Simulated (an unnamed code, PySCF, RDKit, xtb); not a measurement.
# Isomers of SnH4O3, a sample narrowed down

A sample of isomers of SnH4O3 is drawn. Aim: find which of them has the lowest free energy at 298.15 K, then its properties. The sample is small against all isomers, and the most stable one of this formula need not be in it. One structure proposed beforehand is put among the starts (marked given), to see whether the search confirms or beats it.

Plan: many cheap relaxations first (GFN2-xTB), then density-functional screening, relaxation at PBE0-D4/def2-SVP, vibrations and a final energy. The numbers are computed, not measured.

### 1 Drawing up candidates

Isomers were drawn by moving bonds and hydrogen atoms under normal valences; this is a sample, not all of them. O–O, O–halogen and N–halogen bonds and N–N–N chains are not drawn. That gives 1 candidate.

```csv
label,SMILES,spin
c501,[OH][SnH]([OH])[OH],singlet
```

Candidates are built by distance geometry, with a force field where one applies, in up to four conformers (letters a to d).

### 2 First filter: tight binding

All 2 starts are relaxed the same way. One of them, c501b (drawn by moving bonds, embedded by distance geometry and UFF), in full:

The input, start.xyz:

```xyz
8
c501b
O     -0.371059     1.264464    -1.404433
O      1.345973     0.298345     1.141622
O     -1.281628    -1.352350     0.273614
Sn     0.267914    -0.359725    -0.369498
H     -0.923728     0.868045    -2.145854
H      1.226421    -1.381778    -1.418316
H      1.550553    -0.555072     1.650303
H     -0.937840    -2.085621     0.837535
```

Run with:

```console
xtb start.xyz --gfn 2 --opt
```

The log of the run (excerpt; [...] marks lines left out):

```text
* xtb version 6.7.1
[...]
          :  # basis functions                  26          :
[...]
          :  # electrons                        26          :
[...]
          :  Hamiltonian                  GFN2-xTB          :
[...]
          :  net charge                          0          :
          :  unpaired electrons                  0          :
[...]
   *** convergence criteria satisfied after 16 iterations ***
[...]
   *** GEOMETRY OPTIMIZATION CONVERGED AFTER 86 ITERATIONS ***
[...]
   *** convergence criteria satisfied after 3 iterations ***
[...]
         ::                     SUMMARY                     ::
         :::::::::::::::::::::::::::::::::::::::::::::::::::::
         :: total energy             -16.328698333798 Eh    ::
         :: gradient norm              0.000629066472 Eh/a0 ::
         :: HOMO-LUMO gap              5.578659256557 eV    ::
         ::.................................................::
         :: SCC energy               -16.392360035554 Eh    ::
         :: -> isotropic ES            0.070270037596 Eh    ::
         :: -> anisotropic ES         -0.005975095080 Eh    ::
         :: -> anisotropic XC         -0.003188119819 Eh    ::
         :: -> dispersion             -0.003586592133 Eh    ::
         :: repulsion energy           0.063661701756 Eh    ::
         :: add. restraining           0.000000000000 Eh    ::
         :: total charge              -0.000000000000 e     ::
         :::::::::::::::::::::::::::::::::::::::::::::::::::::
[...]
        13        2.0000           -0.4500080             -12.2453 (HOMO)
        14                         -0.2449960              -6.6667 (LUMO)
[...]
     #   Z          covCN         q      C6AA      α(0)
     1   8          1.580    -0.485    22.616     6.417
     2   8          1.580    -0.485    22.627     6.419
     3   8          1.580    -0.485    22.621     6.418
     4  50          3.357     0.449   322.954    33.389
     5   1          0.839     0.319     0.662     1.276
     6   1          0.936     0.052     2.288     2.365
     7   1          0.839     0.318     0.664     1.277
     8   1          0.837     0.317     0.666     1.280
[...]
     #   Z sym  total        # sym  WBO       # sym  WBO       # sym  WBO
 ---------------------------------------------------------------------------
     1   8      2.143 --     4      0.906     5      0.885     6      0.142
                             2      0.104     3      0.103
     2   8      2.142 --     4      0.903     7      0.886     6      0.142
                             1      0.104     3      0.104
     3   8      2.143 --     4      0.905     8      0.886     6      0.142
                             2      0.104     1      0.103
     4  50      3.315 --     1      0.906     3      0.905     2      0.903
                             6      0.570
     5   1      0.898 --     1      0.885
     6   1      0.997 --     4      0.570     2      0.142     3      0.142
                             1      0.142
     7   1      0.899 --     2      0.886
     8   1      0.899 --     3      0.886
[...]
molecular dipole:
                 x           y           z       tot (Debye)
 q only:        0.140      -0.159      -0.156
   full:        0.118      -0.151      -0.134       0.594
molecular quadrupole (traceless):
[...]
          | TOTAL ENERGY              -16.328698333798 Eh   |
          | GRADIENT NORM               0.000629066472 Eh/α |
          | HOMO-LUMO GAP               5.578659256557 eV   |
           -------------------------------------------------
[...]
```

### 3 What the search left

2 of the 2 relaxations converged. 2 distinct structures remain:

```
label  start         SMILES after     spin  energy (kcal/mol)
c501b  drawn  [OH][SnH]([OH])[OH]  singlet                0.0
c501a  given  [OH][SnH]([OH])[OH]  singlet                2.9
```

### 4 Single points on the low minima

A choice of the minima (the low ones first, few conformers of a pattern, up to a cap) and the lowest that fell apart get a single point at r2SCAN-D4/def2-SVP on the tight-binding geometry, and one at HF/STO-3G for comparison. The lowest singlets are also tried as triplets at the same geometry (label ending in t). The first, c501a:

The input, input.yaml:

```yaml
basis:
  gaussian:
    orbitals: def2-SVP
crystal:
  periodic: [false, false, false]
  atoms:
    - {symbol: O, position_ang: [-0.794368, 1.500817, -0.981673]}
    - {symbol: O, position_ang: [1.720800, -0.119676, -0.433298]}
    - {symbol: O, position_ang: [-1.072470, -1.221867, 0.219402]}
    - {symbol: Sn, position_ang: [0.011778, 0.374698, 0.294832]}
    - {symbol: H, position_ang: [-1.236856, 1.023365, -1.686394]}
    - {symbol: H, position_ang: [0.078920, 1.150426, 1.749694]}
    - {symbol: H, position_ang: [2.228353, -0.799986, 0.006768]}
    - {symbol: H, position_ang: [-0.844056, -1.964977, 0.774870]}
hamiltonian:
  xc: r2scan
  dispersion: d4
scf:
  lower_state_search: "off"
output:
  orbitals: {seedname: orbitals}
```

Run with:

```console
dft run input.yaml --threads 2 --pin off --max-ram 5220MiB --events-out events.jsonl --progress --plain --runs-dir runs
```

The log of the run (excerpt; [...] marks lines left out):

```text
Warning: RAYON_NUM_THREADS=2 ignored (pool sized by the plan → 2); use --threads N
Functional definition: r2SCAN
  name "r2SCAN"
[...]
952 factors; their error is unknown
[...]
mean field -12032.19037557 eV, -442.1748405906 hartree, gradient 1.7e-6 eV, S^2 0.000000; 0 other end points of the search recorded, 0 dependent functions left out
reference -12032.19038768 eV, -442.1748410358 hartree; 25, 25 occupied and 63, 63 virtual orbitals, 952 factors
Total energy: -12032.22340490 eV, -442.1760543959 hartree
Checks for a lower state left out: stability, starts, cluster_reference, orbital_swaps, neighbouring_geometries, increment
```

Wall time 1.8 s (2 threads of Arm Neoverse V2, shared host).

Relative energies in kcal/mol, each column from its lowest structure that stays in one piece:

| label | SMILES | spin | GFN2-xTB | HF/STO-3G | r2SCAN-D4/def2-SVP |
| --- | --- | --- | --- | --- | --- |
| c501b | [OH][SnH]([OH])[OH] | singlet | 0.0 | 0.0 | 0.0 |
| c501a | [OH][SnH]([OH])[OH] | singlet | 2.9 | 2.8 | 2.4 |
| c501bt | [OH][SnH]([OH])[OH] | triplet | – | – | 133.3 |

### 5 Third filter: density-functional geometries

3 candidates are relaxed at PBE0-D4/def2-SVP (chosen among the lowest in one piece, with other spins of them). The first, c501a:

Edit input.yaml of step 4 so:

```diff
@@ -1,4 +1 @@
-basis:
-  gaussian:
-    orbitals: def2-SVP
 crystal:
@@ -14,8 +11,7 @@
     - {symbol: H, position_ang: [-0.844056, -1.964977, 0.774870]}
-hamiltonian:
-  xc: r2scan
-  dispersion: d4
-scf:
-  lower_state_search: "off"
-output:
-  orbitals: {seedname: orbitals}
+basis:
+  gaussian: {orbitals: def2-SVP}
+magnetization: {spin_polarized: false, initial_magnetization: 0}
+hamiltonian: {xc: pbe0, dispersion: d4}
+scf: {lower_state_search: off}
+relax: {f_tol: 0.003}
```

Run with:

```console
dft run input.yaml --threads 2 --pin off --max-ram 5220MiB --events-out events.jsonl --progress --plain --runs-dir runs
```

The log of the run (excerpt; [...] marks lines left out):

```text
Warning: RAYON_NUM_THREADS=2 ignored (pool sized by the plan → 2); use --threads N
[...]
Functional definition: PBE0
  name "PBE0"
[...]
1011 factors; integrals over basis functions are off by at most 2.8e-4 eV
[...]
mean field -12026.63622650 eV, -441.9707293770 hartree, gradient 1.8e-6 eV, S^2 0.000000; 0 other end points of the search recorded, 0 dependent functions left out
[...]
reference -12026.63625612 eV, -441.9707304657 hartree; 25, 25 occupied and 63, 63 virtual orbitals, 1011 factors
relax step   1: F+E_penalty+E_count = -12026.75513547 eV  Δ(F+E_penalty+E_count) = +0.000e0 eV  max|allowed force component| = 1.377e0 eV/Å  Δτ_max = 0.0000 Å  (15 SCF iters, accepted)
[...]
relax step  10: F+E_penalty+E_count = -12026.94545606 eV  Δ(F+E_penalty+E_count) = -1.151e-3 eV  max|allowed force component| = 1.574e-1 eV/Å  Δτ_max = 0.0435 Å  (21 SCF iters, accepted)
[...]
Total energy: -12027.05681165 eV, -441.9861855962 hartree
Atom 0 at    -0.496824     1.287555    -1.207382 Å, force    -0.000030     0.000023    -0.000019 eV/Å
Atom 1 at     1.789440    -0.448266     0.137047 Å, force     0.000077    -0.000001     0.000107 eV/Å
Atom 2 at    -1.254867    -1.161402     0.657321 Å, force     0.000066     0.000147    -0.000047 eV/Å
Atom 3 at     0.007701     0.345331     0.454881 Å, force    -0.000151     0.000035    -0.000144 eV/Å
Atom 4 at    -1.223567     0.831721    -1.650046 Å, force     0.000100     0.000096     0.000011 eV/Å
Atom 5 at    -0.003534     1.376016     1.804067 Å, force    -0.000052    -0.000095     0.000050 eV/Å
Atom 6 at     2.078574    -0.284249    -0.769256 Å, force    -0.000075    -0.000052    -0.000124 eV/Å
Atom 7 at    -0.804822    -2.003906     0.517568 Å, force     0.000065    -0.000154     0.000165 eV/Å
Dipole moment:     0.001000    -0.084465    -0.111755 e Å
Checks for a lower state left out: stability, starts, cluster_reference, orbital_swaps, neighbouring_geometries, increment
```

Run time: 54 s. Hardware: 2 threads of Arm Neoverse V2, shared host.

Energy change by step (eV): 0.0000, -0.1668, -0.1814, -0.1859, -0.1826, -0.1874, -0.1846, -0.1886, -0.1892, -0.1903, -0.1913, -0.1933, -0.1949, -0.1952, -0.2054, -0.2331, -0.1420, -0.2484, -0.2583, -0.2682, -0.2871, -0.2933, -0.2958, -0.2588, -0.2973, -0.2987, -0.2977, -0.2994, -0.2972, -0.3005.

After the run. Bond lengths: O1–Sn4 1.976 Å, O2–Sn4 1.976 Å, O3–Sn4 1.976 Å, O1–H5 0.965 Å, Sn4–H6 1.698 Å, O2–H7 0.965 Å, O3–H8 0.965 Å. Angles: O1–Sn4–O2 106.6°, O1–Sn4–O3 106.7°, O2–Sn4–O3 106.6°, O1–Sn4–H6 112.2°, O2–Sn4–H6 112.2°, O3–Sn4–H6 112.2°, Sn4–O1–H5 110.7°, Sn4–O2–H7 110.7°, Sn4–O3–H8 110.7°.

### 6 After refinement

```csv
label,spin,r2SCAN-D4/def2-SVP (kcal/mol),"PBE0-D4/def2-SVP, relaxed (kcal/mol)",time,note
c501a,singlet,2.4,0.0,54 s,
c501b,singlet,0.0,0.0,11 s,same minimum as c501a
c501bt,triplet,133.3,71.4,60 s,fell apart ([H].[OH][Sn]([OH])[OH])
```

c501a: Bond lengths: O1–Sn4 1.976 Å, O2–Sn4 1.976 Å, O3–Sn4 1.976 Å, O1–H5 0.965 Å, Sn4–H6 1.698 Å, O2–H7 0.965 Å, O3–H8 0.965 Å. Angles: O1–Sn4–O2 106.6°, O1–Sn4–O3 106.7°, O2–Sn4–O3 106.6°, O1–Sn4–H6 112.2°, O2–Sn4–H6 112.2°, O3–Sn4–H6 112.2°, Sn4–O1–H5 110.7°, Sn4–O2–H7 110.7°, Sn4–O3–H8 110.7°.

c501b: Bond lengths: O1–Sn4 1.976 Å, O2–Sn4 1.976 Å, O3–Sn4 1.976 Å, O1–H5 0.965 Å, Sn4–H6 1.698 Å, O2–H7 0.965 Å, O3–H8 0.965 Å. Angles: O1–Sn4–O2 106.7°, O1–Sn4–O3 106.6°, O2–Sn4–O3 106.6°, O1–Sn4–H6 112.2°, O2–Sn4–H6 112.1°, O3–Sn4–H6 112.2°, Sn4–O1–H5 110.6°, Sn4–O2–H7 110.7°, Sn4–O3–H8 110.6°.

c501bt: Bond lengths: O1–Sn4 1.999 Å, O2–Sn4 1.999 Å, O3–Sn4 1.999 Å, O1–H5 0.967 Å, O2–H7 0.967 Å, O3–H8 0.967 Å. Angles: O1–Sn4–O2 105.0°, O1–Sn4–O3 105.2°, O2–Sn4–O3 105.4°, Sn4–O1–H5 111.1°, Sn4–O2–H7 110.9°, Sn4–O3–H8 111.1°.

### 7 Vibrations and thermal terms

The lowest few in one piece go on as finalists (c501bt drops out). Harmonic vibrations at PBE0-D4/def2-SVP test each finalist and give the zero-point energy and the thermal terms. The first, c501a:

The input, input.yaml:

```yaml
crystal:
  periodic: [false, false, false]
  atoms:
    - symbol: O
      position_ang: [-0.496824, 1.287555, -1.207382]
    - symbol: O
      position_ang: [1.789440, -0.448266, 0.137047]
    - symbol: O
      position_ang: [-1.254867, -1.161402, 0.657321]
    - symbol: Sn
      position_ang: [0.007701, 0.345331, 0.454881]
    - symbol: H
      position_ang: [-1.223567, 0.831721, -1.650046]
    - symbol: H
      position_ang: [-0.003534, 1.376016, 1.804067]
    - symbol: H
      position_ang: [2.078574, -0.284249, -0.769256]
    - symbol: H
      position_ang: [-0.804822, -2.003906, 0.517568]
basis:
  gaussian:
    orbitals: def2-SVP
magnetization:
  spin_polarized: false
hamiltonian:
  xc: pbe0
  dispersion: d4
scf:
  lower_state_search: "off"
phonons: {}
```

Run with:

```console
dft run input.yaml --threads 2 --pin off --max-ram 5220MiB --events-out events.jsonl --progress --plain --runs-dir runs
```

The log of the run (excerpt; [...] marks lines left out):

```text
Warning: RAYON_NUM_THREADS=2 ignored (pool sized by the plan → 2); use --threads N
Functional definition: PBE0
  name "PBE0"
[...]
1005 factors; integrals over basis functions are off by at most 3.0e-4 eV
[...]
mean field -12026.94021495 eV, -441.9819007465 hartree, gradient 7.8e-6 eV, S^2 0.000000; 0 other end points of the search recorded, 0 dependent functions left out
[...]
reference -12026.94024398 eV, -441.9819018136 hartree; 25, 25 occupied and 63, 63 virtual orbitals, 1005 factors
[...]
1005 factors; integrals over basis functions are off by at most 3.0e-4 eV
mean field -12026.94010613 eV, -441.9818967474 hartree, gradient 2.3e-6 eV, S^2 0.000000; 0 other end points of the search recorded, 0 dependent functions left out
[...]
reference -12026.94013517 eV, -441.9818978146 hartree; 25, 25 occupied and 63, 63 virtual orbitals, 1005 factors
[...]
Atom 1 at     1.789440    -0.448266     0.137047 Å, force    -0.000006     0.000159     0.000054 eV/Å
Atom 2 at    -1.254867    -1.161402     0.657321 Å, force    -0.000065     0.000131     0.000007 eV/Å
Atom 3 at     0.007701     0.345331     0.454881 Å, force    -0.000105    -0.000163    -0.000224 eV/Å
Atom 4 at    -1.223567     0.831721    -1.650046 Å, force     0.000119     0.000084     0.000046 eV/Å
Atom 5 at    -0.003534     1.376016     1.804067 Å, force    -0.000056    -0.000080     0.000050 eV/Å
Atom 6 at     2.078574    -0.284249    -0.769256 Å, force    -0.000088    -0.000045    -0.000126 eV/Å
Atom 7 at    -0.804822    -2.003906     0.517568 Å, force     0.000102    -0.000133     0.000188 eV/Å
Dipole moment:     0.000998    -0.084465    -0.111755 e Å
Vibrations: 101.18 101.75 187.57 195.41 195.44 282.78 557.53 557.67 628.51 641.29 641.36 836.41 851.29 851.50 1995.86 3881.42 3881.48 3882.95 cm⁻¹, zero-point energy 1.256666 eV
Checks for a lower state left out: stability, starts, cluster_reference, orbital_swaps, neighbouring_geometries, increment
```

Run time: 62 s. Hardware: 2 threads of Arm Neoverse V2, shared host.

### 8 Thermal terms of the finalists

At 298.15 K and 1 atm, ideal gas, rigid rotor and harmonic oscillator:

```csv
label,SMILES,spin,point group,lowest mode (cm⁻¹),zero-point (kcal/mol),G − E (kcal/mol)
c501a,[OH][SnH]([OH])[OH],singlet,C3,101,29.0,9.1
```

Chiral structures get −RT ln 2 for their mirror image.

### 9 Last filter: a higher level

Single points at CCSD(T)/def2-SVP + MP2/def2-TZVPP - MP2/def2-SVP on the refined geometries decide the order.

c501a, CCSD(T)/def2-SVP:

The input, input.yaml:

```yaml
crystal:
  periodic: [false, false, false]
  atoms:
    - {symbol: O, position_ang: [-0.496824, 1.287555, -1.207382]}
    - {symbol: O, position_ang: [1.789440, -0.448266, 0.137047]}
    - {symbol: O, position_ang: [-1.254867, -1.161402, 0.657321]}
    - {symbol: Sn, position_ang: [0.007701, 0.345331, 0.454881]}
    - {symbol: H, position_ang: [-1.223567, 0.831721, -1.650046]}
    - {symbol: H, position_ang: [-0.003534, 1.376016, 1.804067]}
    - {symbol: H, position_ang: [2.078574, -0.284249, -0.769256]}
    - {symbol: H, position_ang: [-0.804822, -2.003906, 0.517568]}
basis:
  gaussian: {orbitals: def2-SVP}
correlation: {method: ccsd_t, frozen_orbitals: {Sn: 4, H: 0, O: 1}}
```

Run with:

```console
dft run input.yaml --threads 2 --pin off --max-ram 5220MiB --events-out events.jsonl --progress --plain --runs-dir runs
```

The log of the run (excerpt; [...] marks lines left out):

```text
Warning: RAYON_NUM_THREADS=2 ignored (pool sized by the plan → 2); use --threads N
Functional definition: HF
  name "HF"
[...]
936 factors; integrals over basis functions are off by at most 8.0e-4 eV
[...]
mean field -11975.81905855 eV, -440.1032328999 hartree, gradient 1.0e-6 eV, S^2 0.000000; 0 other end points of the search recorded, 0 dependent functions left out
7 core orbitals not correlated: weight in the atoms' cores, before any rotation towards them, 1.000 or more for the frozen orbitals, at most 0.000 for the correlated occupied ones
reference -11975.81905855 eV, -440.1032328999 hartree; 18, 18 occupied and 63, 63 virtual orbitals, 936 factors
second order -18.70538959 eV of doubles, -0.00000000 eV of singles
cycle   1  -18.64558006 eV  change    6.0e-2 eV  update   1.1e-1
[...]
cycle   9  -19.24409543 eV  change    4.9e-7 eV  update   1.9e-5
perturbative correction -0.43650257 eV, -0.0160411736 hartree
Total energy: -11995.49965655 eV, -440.8264815365 hartree
```

It took 6.3 s on 2 threads of Arm Neoverse V2, shared host.

### 10 c501a at MP2/def2-TZVPP

Edit input.yaml of step 9 so:

```diff
@@ -1 +1,3 @@
+basis:
+  gaussian: {orbitals: def2-TZVPP}
 crystal:
@@ -11,4 +13,2 @@
     - {symbol: H, position_ang: [-0.804822, -2.003906, 0.517568]}
-basis:
-  gaussian: {orbitals: def2-SVP}
-correlation: {method: ccsd_t, frozen_orbitals: {Sn: 4, H: 0, O: 1}}
+correlation: {method: mp2, frozen_orbitals: {Sn: 4, H: 0, O: 1}}
```

Run with:

```console
dft run input.yaml --threads 2 --pin off --max-ram 5220MiB --events-out events.jsonl --progress --plain --runs-dir runs
```

The log of the run:

```text
Warning: RAYON_NUM_THREADS=2 ignored (pool sized by the plan → 2); use --threads N
Functional definition: HF
  name "HF"
  exchange = exact_x
  correlation = 0
1391 factors; integrals over basis functions are off by at most 9.8e-4 eV
mean field evaluation 1: about -11977.3960 eV, gradient 6.3e1 eV
mean field evaluation 2: about -11977.5697 eV, gradient 6.3e1 eV
mean field evaluation 4: about -11984.4004 eV, gradient 2.9e0 eV
mean field evaluation 8: about -11984.4609 eV, gradient 2.0e-1 eV
mean field -11984.46104054 eV, -440.4208198804 hartree, gradient 1.7e-6 eV, S^2 0.000000; 0 other end points of the search recorded, 0 dependent functions left out
7 core orbitals not correlated: weight in the atoms' cores, before any rotation towards them, 1.000 or more for the frozen orbitals, at most 0.000 for the correlated occupied ones
reference -11984.46104054 eV, -440.4208198804 hartree; 18, 18 occupied and 174, 174 virtual orbitals, 1391 factors
second order -28.86960381 eV of doubles, -0.00000000 eV of singles
Total energy: -12013.33064435 eV, -441.4817582521 hartree
```

Wall time 3.6 s (2 threads of Arm Neoverse V2, shared host).

### 11 Free energies and the winner

Energies in kcal/mol from c501a; G adds the thermal terms to the CCSD(T)/def2-SVP + MP2/def2-TZVPP - MP2/def2-SVP energy. The columns left of the relaxed level are at the tight-binding geometries.

```
label               SMILES     spin  GFN2-xTB  HF/STO-3G  r2SCAN-D4/def2-SVP  PBE0-D4/def2-SVP  HF/def2-SVP  MP2/def2-SVP  CCSD(T)/def2-SVP + MP2/def2-TZVPP - MP2/def2-SVP    G  share at equilibrium     T1
c501a  [OH][SnH]([OH])[OH]  singlet       0.0        0.0                 0.0               0.0          0.0           0.0                                               0.0  0.0               100.0 %  0.013
```

Lowest found: c501a, `[OH][SnH]([OH])[OH]`, a singlet of point group C3. Bond lengths: O1–Sn4 1.976 Å, O2–Sn4 1.976 Å, O3–Sn4 1.976 Å, O1–H5 0.965 Å, Sn4–H6 1.698 Å, O2–H7 0.965 Å, O3–H8 0.965 Å. Angles: O1–Sn4–O2 106.6°, O1–Sn4–O3 106.7°, O2–Sn4–O3 106.6°, O1–Sn4–H6 112.2°, O2–Sn4–H6 112.2°, O3–Sn4–H6 112.2°, Sn4–O1–H5 110.7°, Sn4–O2–H7 110.7°, Sn4–O3–H8 110.7°.

```xyz
8

O    -0.4968    1.2876   -1.2074
O     1.7894   -0.4483    0.1370
O    -1.2549   -1.1614    0.6573
Sn    0.0077    0.3453    0.4549
H    -1.2236    0.8317   -1.6500
H    -0.0035    1.3760    1.8041
H     2.0786   -0.2842   -0.7693
H    -0.8048   -2.0039    0.5176
```

(Part 1 of 2 ends here.)
